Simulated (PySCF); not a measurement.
# C₆H₈N₂: magnetic properties

Aim: compute the magnetic properties of C₆H₈N₂ (`Cc1ccc(C)nn1`).

Programs: PySCF 2.14.0, with routines of our own; each step states its level. All values are computed. Atoms count from 0.

## (1) The system as given

16 atoms, charge 0, multiplicity 1; geometry from: GFN2-xTB.

## (2) Magnetic properties: GIAO KT3/pcSseg-1

The job: settings as JSON, then the geometry in Å.

```
{"job": {"kind": "mag", "xc": "KT3", "basis": "pcSseg-1", "isotopologues": 2}, "charge": 0, "multiplicity": 1}
C      2.828447    -0.274333     0.108680
C      1.337849    -0.178652     0.095373
C      0.667531     0.755586    -0.708451
C     -0.705720     0.769865    -0.655184
C     -1.330602    -0.151067     0.198777
C     -2.817169    -0.215738     0.329209
N     -0.625435    -0.999947     0.924376
N      0.673658    -1.013706     0.873755
H      3.199994    -0.500510    -0.889757
H      3.263117     0.672784     0.424795
H      3.134448    -1.058551     0.794605
H      1.221757     1.432953    -1.342167
H     -1.294072     1.458857    -1.244123
H     -3.083886    -0.993327     1.038589
H     -3.206962     0.740033     0.676365
H     -3.270553    -0.435302    -0.636252
```

Level: GIAO KT3/pcSseg-1 magnetisability, rotational g tensor and spin-rotation constants, non-relativistic, gas phase.

The run is started by

```bash
$ OMP_NUM_THREADS=1 python excited_run.py task.json out
```

This one command runs all jobs of the session in turn.

Standard output:

```text
coarse grid: 13600 points
cycle   1  E = -348.3010901046  dE =  1.092e+00  |g| = 5.052e-01  |ddm| = 3.903e+00
cycle   2  E = -348.2714990105  dE =  2.959e-02  |g| = 6.039e-01  |ddm| = 1.494e+00
cycle   3  E = -348.3680978166  dE = -9.660e-02  |g| = 1.292e-01  |ddm| = 8.434e-01
cycle   4  E = -348.3704297312  dE = -2.332e-03  |g| = 8.210e-02  |ddm| = 1.932e-01
cycle   5  E = -348.3722661542  dE = -1.836e-03  |g| = 6.200e-03  |ddm| = 1.106e-01
cycle   6  E = -348.3722737573  dE = -7.603e-06  |g| = 3.327e-03  |ddm| = 1.338e-02
cycle   7  E = -348.3722766247  dE = -2.867e-06  |g| = 3.088e-04  |ddm| = 4.904e-03
final grid: 132208 points
cycle   8  E = -348.3470395116  dE = -2.696e-04  |g| = 5.011e-03  |ddm| = 1.247e-01
cycle   9  E = -348.3470368705  dE =  2.641e-06  |g| = 5.407e-03  |ddm| = 1.425e-02
cycle  10  E = -348.3470420048  dE = -5.134e-06  |g| = 3.186e-03  |ddm| = 1.111e-02
cycle  11  E = -348.3470446742  dE = -2.669e-06  |g| = 7.584e-04  |ddm| = 3.878e-03
cycle  12  E = -348.3470448263  dE = -1.521e-07  |g| = 9.348e-05  |ddm| = 1.089e-03
cycle  13  E = -348.3470448273  dE = -9.696e-10  |g| = 6.173e-05  |ddm| = 1.456e-04
cycle  14  E = -348.3470448281  dE = -8.544e-10  |g| = 2.252e-05  |ddm| = 7.079e-05
converged SCF energy = -348.3470448281

Magnetisability tensor (1e-30 J/T^2)
     -785.64      -22.07      -23.70
      -22.07    -1170.28     -464.34
      -23.70     -464.34    -1273.88
isotropic -1076.60   principal values   -1690.46   -784.49   -754.84
isotropic susceptibility -64.834 1e-6 cm^3/mol

Inertial axes            a          b          c
rot. const./GHz      5.6818     1.5521     1.2378
chi total           -47.243    -45.458   -101.802
chi diamagnetic    -308.708   -911.351  -1108.567
chi paramagnetic    261.465    865.894   1006.764
quadrupole/D A        8.599     -5.812     -2.786
g nuclear            0.5921     0.6073     0.5980
g electronic        -0.6979    -0.6314    -0.5854
g total             -0.1058    -0.0240     0.0126

Spin-rotation constants (kHz, H = +C I.J)
atom  isotope        aa         bb         cc
  6    14N        2.056      0.340      0.056
  7    14N        2.056      0.340      0.056
  8     1H       -0.406     -0.136     -0.015
  9     1H       -0.406     -0.137     -0.015
 10     1H       -0.402      0.028     -0.139
 11     1H       -0.338      0.094     -0.125
 12     1H       -0.337      0.094     -0.125
 13     1H       -0.402      0.028     -0.139
 14     1H       -0.406     -0.137     -0.015
 15     1H       -0.406     -0.137     -0.015
  0    13C*       0.760      0.238      0.217
  1    13C*       2.959      0.571      0.170
  2    13C*       1.858      0.693      0.144
* in the singly substituted isotopologue

Isotopologues: g along a, b, c
2H    at 8,9,10,11,12,1    -0.0904    -0.0199     0.0105
13C   at 0                 -0.1058    -0.0235     0.0123
```

It took 56 s on 1 thread of Arm Neoverse N1, shared host; peak memory 0.66 GiB.

From this job:

```
              quantity                     value
       magnetisability          -1077·10⁻³⁰ J/T²
  molar susceptibility        -64.8·10⁻⁶ cm³/mol
rotational g (a, b, c)  -0.1058, -0.0240, 0.0126
```

## (3) Magnetic properties: GIAO KT1/6-31G*

Settings changed since step 2:

```diff
@@ -1,2 +1,2 @@
-{"job": {"kind": "mag", "xc": "KT3", "basis": "pcSseg-1", "isotopologues": 2}, "charge": 0, "multiplicity": 1}
+{"job": {"kind": "mag", "xc": "KT1", "basis": "6-31G*"}, "charge": 0, "multiplicity": 1}
 C      2.828447    -0.274333     0.108680
```

Level: GIAO KT1/6-31G* magnetisability, rotational g tensor and spin-rotation constants, non-relativistic, gas phase.

Standard output:

```text
coarse grid: 13600 points
cycle   1  E = -347.4768502558  dE =  1.111e+00  |g| = 4.501e-01  |ddm| = 4.098e+00
cycle   2  E = -347.4626836139  dE =  1.417e-02  |g| = 5.081e-01  |ddm| = 1.191e+00
cycle   3  E = -347.5327158949  dE = -7.003e-02  |g| = 4.810e-02  |ddm| = 5.943e-01
cycle   4  E = -347.5331928996  dE = -4.770e-04  |g| = 1.749e-02  |ddm| = 6.368e-02
cycle   5  E = -347.5332421084  dE = -4.921e-05  |g| = 1.098e-02  |ddm| = 3.116e-02
cycle   6  E = -347.5332721847  dE = -3.008e-05  |g| = 3.893e-03  |ddm| = 1.752e-02
cycle   7  E = -347.5332762792  dE = -4.094e-06  |g| = 3.769e-04  |ddm| = 5.657e-03
final grid: 132208 points
cycle   8  E = -347.3913960193  dE = -1.638e-04  |g| = 9.211e-03  |ddm| = 6.309e-02
cycle   9  E = -347.3913645803  dE =  3.144e-05  |g| = 1.438e-02  |ddm| = 2.717e-02
cycle  10  E = -347.3914125547  dE = -4.797e-05  |g| = 5.075e-03  |ddm| = 1.844e-02
cycle  11  E = -347.3914193369  dE = -6.782e-06  |g| = 7.117e-04  |ddm| = 7.063e-03
cycle  12  E = -347.3914194727  dE = -1.357e-07  |g| = 2.441e-04  |ddm| = 1.119e-03
cycle  13  E = -347.3914194884  dE = -1.574e-08  |g| = 2.369e-05  |ddm| = 2.798e-04
cycle  14  E = -347.3914194885  dE = -8.504e-11  |g| = 1.387e-05  |ddm| = 3.997e-05
converged SCF energy = -347.3914194885

Magnetisability tensor (1e-30 J/T^2)
     -789.74      -22.20      -24.02
      -22.20    -1181.85     -465.93
      -24.02     -465.93    -1285.79
isotropic -1085.79   principal values   -1703.81   -788.58   -764.98
isotropic susceptibility -65.388 1e-6 cm^3/mol

Inertial axes            a          b          c
rot. const./GHz      5.6818     1.5521     1.2378
chi total           -47.489    -46.068   -102.606
chi diamagnetic    -308.391   -911.375  -1108.409
chi paramagnetic    260.902    865.307   1005.803
quadrupole/D A        8.316     -5.517     -2.799
g nuclear            0.5921     0.6073     0.5980
g electronic        -0.6964    -0.6309    -0.5849
g total             -0.1043    -0.0236     0.0131

Spin-rotation constants (kHz, H = +C I.J)
atom  isotope        aa         bb         cc
  6    14N        1.869      0.310      0.045
  7    14N        1.869      0.310      0.045
  8     1H       -0.436     -0.147     -0.019
  9     1H       -0.437     -0.147     -0.018
 10     1H       -0.435      0.022     -0.149
 11     1H       -0.370      0.085     -0.131
 12     1H       -0.370      0.085     -0.131
 13     1H       -0.435      0.022     -0.149
 14     1H       -0.436     -0.147     -0.019
 15     1H       -0.436     -0.147     -0.018
  0    13C*       0.667      0.202      0.191
  1    13C*       2.679      0.521      0.147
  2    13C*       1.689      0.622      0.121
* in the singly substituted isotopologue
```

Wall time 43 s (1 thread of Arm Neoverse N1, shared host); peak memory 0.45 GiB.

From this job:

```
              quantity                     value
       magnetisability          -1086·10⁻³⁰ J/T²
  molar susceptibility        -65.4·10⁻⁶ cm³/mol
rotational g (a, b, c)  -0.1043, -0.0236, 0.0131
```

## (4) Magnetic properties (C6H8N2 (quintet)): BHandHLYP/STO-3G

Settings changed since step 3:

```diff
@@ -1,2 +1,2 @@
-{"job": {"kind": "mag", "xc": "KT1", "basis": "6-31G*"}, "charge": 0, "multiplicity": 1}
+{"job": {"kind": "mag", "xc": "BHandHLYP", "basis": "STO-3G", "scf": {"max_cycle": 8}}, "charge": 0, "multiplicity": 5}
 C      2.828447    -0.274333     0.108680
```

Level: BHandHLYP/STO-3G.

Standard output:

```text
NotImplementedError: this response code serves closed shells only; the SCF ended at -338.16481386 Eh with <S^2> = 6.0068
```

Run time: 6.7 s. Hardware: 1 thread of Arm Neoverse N1, shared host; peak memory 0.4 GiB.

Diagnosis: The input makes an open shell, and this response code serves closed shells alone. Cure: restore the closed-shell charge and spin, or use an unrestricted response code.

## (5) Magnetic properties side by side

| level | ξ (10⁻³⁰ J/T²) | g(a) | g(b) | gap (eV) | functions | time |
| --- | --- | --- | --- | --- | --- | --- |
| GIAO KT3/pcSseg-1 | -1077 | -0.1058 | -0.0240 | 3.01 | 176 | 56 s |
| GIAO KT1/6-31G* | -1086 | -0.1043 | -0.0236 | 2.98 | 128 | 43 s |

## (6) Results

```
                                          quantity                               value
       magnetisability (step 2, GIAO KT3/pcSseg-1)                    -1077·10⁻³⁰ J/T²
  molar susceptibility (step 2, GIAO KT3/pcSseg-1)                  -64.8·10⁻⁶ cm³/mol
rotational g (a, b, c) (step 2, GIAO KT3/pcSseg-1)            -0.1058, -0.0240, 0.0126
                   magnetisability over the levels           -1086 to -1077·10⁻³⁰ J/T²
                                              runs  1 failed, 0 ended on unsound input
```

In words: The magnetisability spreads by 0.8 % over 2 levels, from GIAO KT1/6-31G* (43 s) to GIAO KT3/pcSseg-1 (56 s); the runs took 43 s to 56 s. Two levels can agree by chance, so this spread shows no convergence. Vibrational averaging and real surroundings are missing from these values.
